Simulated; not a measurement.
# Ba2FeWO6: one candidate structure, part 2 of 3

Aim: relax Ba2FeWO6 from this start, Sr2FeMoO6 type (I4/mmm, No. 139), and see where it ends.

DFT PBE, scalar-relativistic, plane waves, PAW. Earlier steps stand in the parts before.

**3. A loose first relaxation**

File input.yaml:

```yaml
crystal:
  lattice:
    - [-2.8797381188, 2.8797381188, 4.0862217377]
    - [2.8797381188, -2.8797381188, 4.0862217377]
    - [2.8797381188, 2.8797381188, -4.0862217377]
  atoms:
    - { symbol: Ba, position: [0.75, 0.25, 0.5] }
    - { symbol: Ba, position: [0.25, 0.75, 0.5] }
    - { symbol: Fe, position: [0.0, 0.0, 0.0], spin: 3.8 }
    - { symbol: W, position: [0.5, 0.5, 0.0], spin: -0.22 }
    - { symbol: O, position: [0.235, 0.235, 0.0], spin: 0.11 }
    - { symbol: O, position: [0.765, 0.765, 0.0], spin: 0.11 }
    - { symbol: O, position: [0.248, 0.248, 0.496] }
    - { symbol: O, position: [0.248, 0.752, 0.0] }
    - { symbol: O, position: [0.752, 0.752, 0.504] }
    - { symbol: O, position: [0.752, 0.248, 0.0] }
basis:
  ecutwfc: 420
kpoints:
  mp_grid: { grid: [4, 4, 4] }
hamiltonian:
  xc: pbe
scf:
  occupations: { method: gaussian, width: 0.1 }
  lower_state_search: "off"
output:
  forces: true
  stress: true
  eigenvalues: true
  populations: true
magnetization:
  spin_polarized: true
relax:
  adjacent_minimum: "off"
  f_tol: 0.04
  max_steps: 70
  cell: { stress_tol: 0.4 }
```

Launch:

```sh
$ dft run input.yaml --threads 1 --pin off --max-ram 2560MiB --backend cpu --events-out ev --progress --plain --runs-dir out
```

What it wrote:

```text
Warning: RAYON_NUM_THREADS=1 ignored (pool sized by the plan → 1); use --threads N
Engine: dft, aarch64-unknown-linux-gnu
Pseudopotentials: kind: paw
Pseudopotential: Ba, paw, valence charge 10, recommended cutoff 420 eV (normal), Ba.paw
Pseudopotential: Fe, paw, valence charge 16, recommended cutoff 420 eV (normal), Fe.paw
Pseudopotential: W, paw, valence charge 14, recommended cutoff 420 eV (normal), W.paw
Pseudopotential: O, paw, valence charge 6, recommended cutoff 420 eV (normal), O.paw
Functional definition: PBE
  parameter kappa = 0.804
  parameter beta = 0.06672455060314922
  exchange = pbe_x(kappa = kappa, mu = beta*pi^2/3)
  correlation = pbe_c(beta = beta)
Crystal: 10 atoms, lattice volume = 135.546 Å³
Basis set: ecut = 420 eV, 2685 PW (Γ), exchange–correlation on 80×80×80 points (8 copies of the dense FFT grid, shifted against one another)
Bands: 56, of which v1, the nominal top of the filled ones, is band 43 counted from 1 (42 counted from 0)
Symmetry: 16 space group operations
Space group: I4/mmm (ITA 139), of the structure as read, at distance tolerance 5.1e-5 Å
Magnetic group: BNS 139.531 (UNI 1191), of the structure as read, at distance tolerance 5.1e-5 Å
k-points: 13 of 64
Non-local potential: Ba, projectors of the file, l = 0: 3, l = 1: 2, l = 2: 2, l = 3: 2
Non-local potential: Fe, projectors of the file, l = 0: 3, l = 1: 2, l = 2: 3, l = 3: 1
Non-local potential: W, projectors of the file, l = 0: 3, l = 1: 2, l = 2: 2, l = 3: 1
Non-local potential: O, projectors of the file, l = 0: 2, l = 1: 2, l = 2: 1
PAW form: soft (Blöchl's): semilocal exchange-correlation on the pseudo side does not see the compensation charge
PAW one-centre angular grid: Ba, 194 points (default); XC on 64 Gauss nodes
PAW one-centre angular grid: Fe, 590 points (default); XC on 64 Gauss nodes
PAW one-centre angular grid: W, 590 points (default); XC on 64 Gauss nodes
PAW one-centre angular grid: O, 110 points (default); XC on 64 Gauss nodes
Initial density: superposition of atomic densities (chi_scale 0.1, normalization cell, long waves kept (reshape's long-wave potential 0.01 eV rms))
Starting moments: Σ|m| = 4.24 μB on 4 of 10 sites
Initial wavefunctions: pseudopotential atomic-orbital guess
Functional: x = pbe(κ = 0.804, μ = 0.2195149727645171), c = pbe(β = 0.06672455060314922)
SCF iter   1: F=—  HF=-30188.574140 eV  |F-HF|=—  |Δ(HF+E_count)|=         —  Δρ=1.69e-1 (↑4.96e-2 ↓1.69e-1)  dr2=9.14e1  dr2_m=6.78e0  M=1.458 μB ∫|m|=1.627 μB  β_m=0.30  ethr=3.10e-3  ⟨swp⟩=11.4  Hψ=7348  notcnv=0
preconditioner: auto → Kerker (q_TF=auto, 2.529 Å⁻¹)  [metal: Δε(μ)=0.023 eV  Ē_g=12.105 eV  σ=0.100 eV  W_gap=0.13  n_scr=26 (ndim 8)  ℏωp=25.9 eV  f_vac=0.000  D(μ)=7.82/eV (n_scr^D=64)]
spin=Collinear: Kerker preconditioning applied to the charge; magnetization (m = ρ↑ − ρ↓) channel mixes plain (no charge-response kernel on spin).
SCF iter   2: F=—  HF=-30179.988312 eV  |F-HF|=—  |Δ(HF+E_count)|=    8.59e0  Δρ=5.36e-2 (↑3.60e-2 ↓5.36e-2)  dr2=1.58e1  dr2_m=4.23e-1  M=3.573 μB ∫|m|=3.908 μB  β_m=0.30  ethr=3.10e-3  ⟨swp⟩=4.3  Hψ=3402  notcnv=0  defer=152
SCF iter   3: F=—  HF=-30177.800865 eV  |F-HF|=—  |Δ(HF+E_count)|=    2.19e0  Δρ=2.92e-2 (↑2.47e-2 ↓2.92e-2)  dr2=7.86e0  dr2_m=2.40e-1  M=3.642 μB ∫|m|=3.907 μB  β_m=0.30  ethr=3.10e-3  ⟨swp⟩=3.5  Hψ=3197  notcnv=0  defer=141
SCF iter   4: F=—  HF=-30176.790769 eV  |F-HF|=—  |Δ(HF+E_count)|=    1.01e0  Δρ=3.95e-2 (↑1.66e-2 ↓3.95e-2)  dr2=4.89e0  dr2_m=4.88e-1  M=3.367 μB ∫|m|=4.284 μB  β_m=0.30  ethr=3.10e-3  ⟨swp⟩=5.2  Hψ=3590  notcnv=0  defer=169
SCF iter   5: F=—  HF=-30178.740419 eV  |F-HF|=—  |Δ(HF+E_count)|=    1.95e0  Δρ=3.83e-2 (↑3.83e-2 ↓3.38e-2)  dr2=1.56e1  dr2_m=9.92e-2  M=3.880 μB ∫|m|=3.983 μB  β_m=0.30  ethr=3.10e-3  ⟨swp⟩=4.9  Hψ=3567  notcnv=0  defer=143
SCF iter   6: F=—  HF=-30176.404923 eV  |F-HF|=—  |Δ(HF+E_count)|=    2.34e0  Δρ=1.70e-2 (↑1.66e-2 ↓1.70e-2)  dr2=5.19e-1  dr2_m=2.87e-1  M=3.640 μB ∫|m|=4.344 μB  β_m=0.30  ethr=3.10e-3  ⟨swp⟩=5.2  Hψ=3474  notcnv=0  defer=173
SCF iter   7: F=—  HF=-30176.386901 eV  |F-HF|=—  |Δ(HF+E_count)|=   1.80e-2  Δρ=2.50e-2 (↑5.49e-3 ↓2.50e-2)  dr2=1.09e0  dr2_m=2.56e-1  M=3.628 μB ∫|m|=4.522 μB  β_m=0.30  ethr=6.04e-4  ⟨swp⟩=3.5  Hψ=2841  notcnv=0  defer=171
SCF iter   8: F=—  HF=-30176.343557 eV  |F-HF|=—  |Δ(HF+E_count)|=   4.33e-2  Δρ=1.27e-2 (↑1.27e-2 ↓6.18e-3)  dr2=1.49e-1  dr2_m=9.91e-2  M=3.865 μB ∫|m|=4.481 μB  β_m=1.00  ethr=6.04e-4  ⟨swp⟩=4.3  Hψ=2211  notcnv=0  defer=151
SCF iter   9: F=—  HF=-30176.334128 eV  |F-HF|=—  |Δ(HF+E_count)|=   9.43e-3  Δρ=5.19e-3 (↑2.78e-3 ↓5.19e-3)  dr2=3.15e-2  dr2_m=1.73e-2  M=3.845 μB ∫|m|=4.623 μB  β_m=0.30  ethr=1.74e-4  ⟨swp⟩=2.7  Hψ=2193  notcnv=0  defer=152
SCF iter  10: F=—  HF=-30176.346552 eV  |F-HF|=—  |Δ(HF+E_count)|=   1.24e-2  Δρ=3.75e-3 (↑3.75e-3 ↓1.73e-3)  dr2=9.69e-3  dr2_m=8.59e-3  M=3.899 μB ∫|m|=4.630 μB  β_m=1.00  ethr=3.66e-5  ⟨swp⟩=2.3  Hψ=2219  notcnv=0  defer=151
SCF iter  11: F=—  HF=-30176.349018 eV  |F-HF|=—  |Δ(HF+E_count)|=   2.47e-3  Δρ=1.93e-3 (↑1.36e-3 ↓1.93e-3)  dr2=1.47e-3  dr2_m=3.17e-3  M=3.910 μB ∫|m|=4.693 μB  β_m=1.00  ethr=1.13e-5  ⟨swp⟩=1.7  Hψ=1655  notcnv=0  defer=151
SCF iter  12: F=—  HF=-30176.353017 eV  |F-HF|=—  |Δ(HF+E_count)|=   4.00e-3  Δρ=1.57e-3 (↑2.66e-4 ↓1.57e-3)  dr2=6.16e-3  dr2_m=6.94e-4  M=3.918 μB ∫|m|=4.729 μB  β_m=1.00  ethr=1.71e-6  ⟨swp⟩=2.0  Hψ=2307  notcnv=0  defer=151
SCF iter  13: F=—  HF=-30176.356783 eV  |F-HF|=—  |Δ(HF+E_count)|=   3.77e-3  Δρ=5.58e-4 (↑4.63e-4 ↓5.58e-4)  dr2=4.89e-4  dr2_m=2.35e-4  M=3.941 μB ∫|m|=4.747 μB  β_m=0.30  ethr=1.71e-6  ⟨swp⟩=2.1  Hψ=2407  notcnv=0  defer=151
Mixer restart at iter 13: flushing history
spin-set hold released at iteration 13 (site moments contracting): the magnetisation degrees of freedom join the quasi-Newton model from the next iteration; the mixer history was flushed
SCF iter  14: F=—  HF=-30176.360067 eV  |F-HF|=—  |Δ(HF+E_count)|=   3.28e-3  Δρ=6.40e-4 (↑6.40e-4 ↓5.90e-4)  dr2=2.41e-4  dr2_m=4.07e-4  M=3.950 μB ∫|m|=4.757 μB  β_m=0.60  ethr=5.69e-7  ⟨swp⟩=2.2  Hψ=2139  notcnv=0  defer=151
SCF iter  15: F=—  HF=-30176.364159 eV  |F-HF|=—  |Δ(HF+E_count)|=   4.09e-3  Δρ=1.26e-3 (↑1.26e-4 ↓1.26e-3)  dr2=3.18e-3  dr2_m=4.55e-4  M=3.968 μB ∫|m|=4.796 μB  β_m=0.62  ethr=2.81e-7  ⟨swp⟩=3.0  Hψ=2710  notcnv=0  defer=151
SCF iter  16: F=—  HF=-30176.363856 eV  |F-HF|=—  |Δ(HF+E_count)|=   3.03e-4  Δρ=4.43e-4 (↑4.43e-4 ↓1.58e-4)  dr2=2.98e-4  dr2_m=4.79e-5  M=3.977 μB ∫|m|=4.792 μB  β_m=0.66  ethr=2.81e-7  ⟨swp⟩=2.2  Hψ=2557  notcnv=0  defer=151
SCF iter  17: F=—  HF=-30176.363888 eV  |F-HF|=—  |Δ(HF+E_count)|=   3.18e-5  Δρ=1.23e-4 (↑1.23e-4 ↓9.23e-5)  dr2=2.98e-5  dr2_m=4.41e-6  M=3.975 μB ∫|m|=4.794 μB  β_m=0.71  ethr=2.81e-7  ⟨swp⟩=2.1  Hψ=2046  notcnv=0  defer=151
SCF iter  18: F=—  HF=-30176.363883 eV  |F-HF|=—  |Δ(HF+E_count)|=   5.38e-6  Δρ=5.11e-5 (↑5.11e-5 ↓2.38e-5)  dr2=6.07e-6  dr2_m=8.81e-7  M=3.975 μB ∫|m|=4.795 μB  β_m=0.81  ethr=3.47e-8  ⟨swp⟩=2.0  Hψ=2440  notcnv=0  defer=151
SCF iter  19: F=—  HF=-30176.363882 eV  |F-HF|=—  |Δ(HF+E_count)|=   7.39e-7  Δρ=1.85e-5 (↑8.68e-6 ↓1.85e-5)  dr2=8.16e-7  dr2_m=1.30e-7  M=3.975 μB ∫|m|=4.795 μB  β_m=0.91  ethr=7.06e-9  ⟨swp⟩=2.3  Hψ=2098  notcnv=0  defer=151
SCF iter  20: F=—  HF=-30176.363882 eV  |F-HF|=—  |Δ(HF+E_count)|=   4.33e-8  Δρ=1.24e-5 (↑8.75e-6 ↓1.24e-5)  dr2=6.66e-7  dr2_m=9.93e-9  M=3.974 μB ∫|m|=4.795 μB  β_m=0.89  ethr=9.49e-10  ⟨swp⟩=2.0  Hψ=2394  notcnv=0  defer=151
SCF iter  21: F=—  HF=-30176.363882 eV  |F-HF|=—  |Δ(HF+E_count)|=   5.10e-8  Δρ=4.21e-6 (↑4.21e-6 ↓3.98e-6)  dr2=1.11e-7  dr2_m=2.12e-10  M=3.975 μB ∫|m|=4.795 μB  β_m=0.73  ethr=7.74e-10  ⟨swp⟩=2.2  Hψ=1956  notcnv=0  defer=151
iter 22 did not close the SCF: its close was put off until two iterations running show no level that it waits for move by more than its bar (scf_convergence_deferred on its scf_iter line)
SCF iter  22: F=-30176.363882 eV  HF=-30176.363882 eV  |F-HF|=7.89e-9  |Δ(HF+E_count)|=   1.59e-8  Δρ=1.69e-6 (↑9.20e-7 ↓1.69e-6)  dr2=1.16e-8  dr2_m=4.20e-10  M=3.975 μB ∫|m|=4.795 μB  β_m=0.83  ethr=1.16e-10  ⟨swp⟩=18.7  Hψ=8619  notcnv=0
iter 23 did not close the SCF: its close was put off until two iterations running show no level that it waits for move by more than its bar (scf_convergence_deferred on its scf_iter line)
SCF iter  23: F=-30176.363882 eV  HF=-30176.363882 eV  |F-HF|=1.75e-10  |Δ(HF+E_count)|=  1.35e-10  Δρ=3.68e-7 (↑3.22e-7 ↓3.68e-7)  dr2=9.04e-10  dr2_m=5.32e-11  M=3.975 μB ∫|m|=4.795 μB  β_m=0.92  ethr=1.35e-11  ⟨swp⟩=2.0  Hψ=3204  notcnv=0
SCF iter  24: F=-30176.363882 eV  HF=-30176.363882 eV  |F-HF|=7.09e-10  |Δ(HF+E_count)|=  2.18e-10  Δρ=5.76e-7 (↑1.83e-7 ↓5.76e-7)  dr2=8.42e-10  dr2_m=5.54e-11  M=3.975 μB ∫|m|=4.795 μB  ethr=1.05e-12  ⟨swp⟩=1.1  Hψ=3533  notcnv=0
the search or the solves at the SCF's close seem to have found levels that the self-consistency loop had missed (the run counts 1). By its estimate they hold under 1e-12 electrons; where the run keeps them, the occupations were computed again with them
SCF 1 converged in 24 iterations: F = -30176.363882 eV  dr2 = 8.42e-10
relax step   1: F+E_penalty+E_count = -30176.36388182 eV  Δ(F+E_penalty+E_count) = +0.000e0 eV  max|allowed force component| = 3.898e0 eV/Å  Δτ_max = 0.0000 Å  P = -4.625 GPa  Ω = 135.546 Å³  (24 SCF iters, dr2 threshold 1.00e-7 eV, accepted)
[... 23 lines left out ...]
relax step   2: F+E_penalty+E_count = -30177.58210417 eV  Δ(F+E_penalty+E_count) = -1.218e0 eV  max|allowed force component| = 1.049e0 eV/Å  Δτ_max = 0.1288 Å  P = +9.416 GPa  Ω = 127.294 Å³  energy of the carried Pulay correction = +2.857e-2 eV  (11 SCF iters, dr2 threshold 1.00e-6 eV, accepted)
[... 16 lines left out ...]
relax step   3: F+E_penalty+E_count = -30177.60977773 eV  Δ(F+E_penalty+E_count) = -2.767e-2 eV  max|allowed force component| = 9.631e-1 eV/Å  Δτ_max = 0.0028 Å  P = +8.670 GPa  Ω = 127.793 Å³  energy of the carried Pulay correction = +2.679e-2 eV  (8 SCF iters, dr2 threshold 1.00e-6 eV, accepted)
[... 17 lines left out ...]
relax step   4: F+E_penalty+E_count = -30177.85315276 eV  Δ(F+E_penalty+E_count) = -2.434e-1 eV  max|allowed force component| = 3.404e-1 eV/Å  Δτ_max = 0.0359 Å  P = +0.932 GPa  Ω = 134.890 Å³  energy of the carried Pulay correction = +2.209e-3 eV  (10 SCF iters, dr2 threshold 1.00e-6 eV, accepted)
[... 13 lines left out ...]
relax step   5: F+E_penalty+E_count = -30177.87139434 eV  Δ(F+E_penalty+E_count) = -1.824e-2 eV  max|allowed force component| = 3.495e-2 eV/Å  Δτ_max = 0.0400 Å  P = +0.089 GPa  Ω = 135.657 Å³  energy of the carried Pulay correction = -3.712e-4 eV  (8 SCF iters, dr2 threshold 1.00e-6 eV, accepted)
[... 11 lines left out ...]
relax step   6: F+E_penalty+E_count = -30177.87129074 eV  Δ(F+E_penalty+E_count) = +1.036e-4 eV  max|allowed force component| = 3.491e-2 eV/Å  Δτ_max = 0.0000 Å  P = +0.083 GPa  Ω = 135.657 Å³  stress off target by 1.57e-1 GPa  SCF on the basis re-selected at this cell (its energy is not comparable with the rows above)  (5 SCF iters)
basis re-selected at this cell: Δ(F+E_penalty+E_count) = +1.036e-4 eV, ΔP = -0.006 GPa vs the last step (what re-selecting the basis moved, of the pressure what is left beyond the Pulay correction that the steps carried, after the strain that the cell walked since its last selection, with what the two solves' SCF thresholds leave and, on support functions, any second-order correction that the steps lacked; it is no measure of the basis error at this ecutwfc). This SCF's stress stands 1.57e-1 GPa from its target on what of the cell is left free (relax.cell.stress_tol is 4.00e-1 GPa) and its largest allowed force component is 3.49e-2 eV/Å (relax.f_tol is 4.00e-2 eV/Å): within both
SCF converged after 5 iterations
Magnetization: 4.0000 μB (45.0000 up, 41.0000 down)
Absolute magnetization: 4.4136 μB (∫|ρ↑−ρ↓|, with the PAW one-centre terms)
Spin contamination: 0.1558 ħ² per cell (⟨S²⟩ above its minimum at these occupations)
Per-site moments (μB) at R_I (Å): [(-0.004797063569496732, 1.18942717760196), (-0.004797063569496681, 1.18942717760196), (3.4967452367275436, 0.8752569530451504), (-0.07345070020911891, 0.8061188436146887), (0.07105063734953487, 0.8070282274770545), (0.07105063734953472, 0.807028227477055), (0.07120372603039103, 0.8061188436146887), (0.07120372603039138, 0.806118843614689), (0.07120372603039107, 0.8061188436146888), (0.07120372603039139, 0.806118843614689)]
Free energy (F): -30177.871291 eV
Harris-Foulkes:  -30177.871291 eV  (|F-HF|=1.75e-9)
Internal energy: -30177.863146 eV  (E = F + TS)
E sigma→0 (E₀):  -30177.867218 eV
Entropy (-TS):   -0.008145 eV (-0.815 meV/atom)
Fermi energy:    12.598656 eV
--- Per-component energies (eV) ---
  E_band       = -477.364962
  E_kinetic    = 2177.037415
  E_local      = -6521.382977  (includes V_loc(G=0)·N_el)
  E_nonlocal   = 629.163870
  E_hartree    = 2587.909355
  E_xc         = -1163.517591
  E_vxc        = -1226.383987  (∫ρ·V_xc dr)
  E_paw        = -21330.576320  (= ΣΔE_a)
  E_vpaw       = -711.634013  (= ΣTr[D̂ρ^β])
  E_aug_tail   = 0.015202  (compensation charges beyond the density's cutoff)
  E_ewald      = -6556.512099
  E_smearing   = -0.008145  (= −TS)
  E_closure    = 0.000000  (closes the sum)
  Σ components = -30177.871291   (vs F -30177.871291, Δ=0.00e0)
--- Forces (eV/Å), atoms counted from 1 ---
  atom   1  Ba     0.00000000     0.00000000     0.00000000
  atom   2  Ba     0.00000000     0.00000000     0.00000000
  atom   3  Fe     0.00000000     0.00000000     0.00000000
  atom   4  W      0.00000000     0.00000000    -0.00000000
  atom   5  O     -0.00000000     0.00000000     0.03491304
  atom   6  O      0.00000000     0.00000000    -0.03491304
  atom   7  O      0.00801751     0.00801751     0.00000000
  atom   8  O     -0.00801751     0.00801751     0.00000000
  atom   9  O     -0.00801751    -0.00801751     0.00000000
  atom  10  O      0.00801751    -0.00801751     0.00000000
  max |Σ_I F_I| component: 6.94e-18 eV/Å
--- Stress (GPa, compression-positive) ---
        0.157077      -0.000000      -0.000000
       -0.000000       0.157077      -0.000000
        0.000000       0.000000      -0.065149
  P = ⅓ Tr σ = 0.0830 GPa (0.830 kbar)
--- Band table (eV; the first three rows and the last of 26) ---
  k-point 0 ↑: bands = ["-77.4917", "-63.7307", "-43.5272", "-43.5272", "-43.5262", "-27.9612", "-27.9612", "-27.9586", "-14.5894", "-14.3833", "-6.9675", "-6.2792", "-6.2704", "-5.8192", "-5.8192", "-5.8116", "-0.3813", "-0.3813", "-0.3764", "0.2373", "0.2418", "0.2418", "4.8346", "5.5242", "5.5387", "7.0556", "7.0690", "7.0690", "7.6978", "7.6978", "7.6983", "9.0524", "9.0580", "9.0580", "9.1707", "9.1709", "9.1709", "9.8168", "9.8172", "9.8172", "10.1225", "10.1225", "10.1249", "10.2904", "10.3010", "13.8247", "13.8247", "13.8306", "15.3232", "15.3381", "16.4520", "16.7298", "16.7298", "16.7352", "18.7247", "18.7247"]
[... 3 lines left out ...]
--- Relaxed structure (5 steps of the walk, 5 accepted, 1 SCFs on fresh bases) ---
  F+E_penalty+E_count = -30177.87129074 eV   max|allowed force component| = 3.491e-2 eV/Å   (the final SCF, on the basis selected at the relaxed cell)
  cell:  # Å, volume = 135.6570 Å³
    - [-2.8822114607057117, 2.8822114607057117, 4.0825421249857765]
    - [2.8822114607057117, -2.8822114607057117, 4.0825421249857765]
    - [2.8822114607057117, 2.8822114607057117, -4.0825421249857765]
  atoms:
    - { symbol: Ba, position: [0.75, 0.25000000000000006, 0.5] }
    - { symbol: Ba, position: [0.25000000000000006, 0.75, 0.5] }
    - { symbol: Fe, position: [-7.997257699031435e-19, -9.804425647379136e-19, -4.2167252128112826e-19] }
    - { symbol: W, position: [0.5, 0.5, -4.21672521281125e-19] }
    - { symbol: O, position: [0.2603904617863732, 0.2603904617863732, -4.216725212811267e-19] }
    - { symbol: O, position: [0.739609538213627, 0.739609538213627, -4.2167252128112657e-19] }
    - { symbol: O, position: [0.26027999058387324, 0.26027999058387324, 0.5205599811677465] }
    - { symbol: O, position: [0.26027999058387313, 0.7397200094161269, 0.0] }
    - { symbol: O, position: [0.7397200094161267, 0.7397200094161267, 0.4794400188322536] }
    - { symbol: O, position: [0.7397200094161269, 0.26027999058387313, 0.0] }
--- Löwdin populations: 10 sites ---
  site symbol       q [e]    m [muB]
     0     Ba      8.2521    -0.0032
     1     Ba      8.2521    -0.0032
     2     Fe     14.7612     3.6310
     3      W     12.3927    -0.1697
     4      O      6.9231     0.0925
     5      O      6.9231     0.0925
     6      O      6.9210     0.0929
     7      O      6.9210     0.0929
     8      O      6.9210     0.0929
     9      O      6.9210     0.0929
  spilling = 0.009440 (of n_electrons = 86.000000)
```

Run time: 1.7 min. Hardware: 1 thread of Arm Neoverse V2, shared host; peak memory 0.56 GiB.

Step by step:

```csv
step,E - E(step 1) (eV/cell),largest force component (eV/Å),pressure (GPa),volume (Å³)
1,0.0000,3.8976,-4.63,135.55
2,-1.2182,1.0487,9.42,127.29
3,-1.2459,0.9631,8.67,127.79
4,-1.4893,0.3404,0.93,134.89
5,-1.5075,0.0350,0.09,135.66
6,-1.5074,0.0349,0.08,135.66
```

Step 1 is the start. Step 6 repeats the geometry before it on a plane-wave basis chosen anew for that cell, so its energy need not be comparable with the rows above.

Lengths and angles in the start's conventional setting:

|  | before | after | change |
| --- | --- | --- | --- |
| a (Å) | 5.759 | 5.764 | +0.1 % |
| b (Å) | 5.759 | 5.764 | +0.1 % |
| c (Å) | 8.172 | 8.165 | -0.1 % |
| volume (Å³/atom) | 13.55 | 13.57 | +0.1 % |
| shortest distance (Å) | 1.921 | 1.954 | +1.8 % |
| space group (0.01 Å) | I4/mmm | Fm-3m | changed |

Forces and stress were held to the start's 16 operations: a distortion of lower symmetry was not tested.

Site by site:

```tsv
atom	moment in the atom's sphere (μB)	Löwdin electrons
Ba1	0.00	8.25
Ba2	0.00	8.25
Fe3	3.50	14.76
W4	-0.07	12.39
O5	0.07	6.92
O6	0.07	6.92
O7	0.07	6.92
O8	0.07	6.92
O9	0.07	6.92
O10	0.07	6.92
```

The Löwdin counts miss 0.81 of the 86 electrons, which the atomic orbitals do not span, so they are no charges.

[end of part 2 of 3]
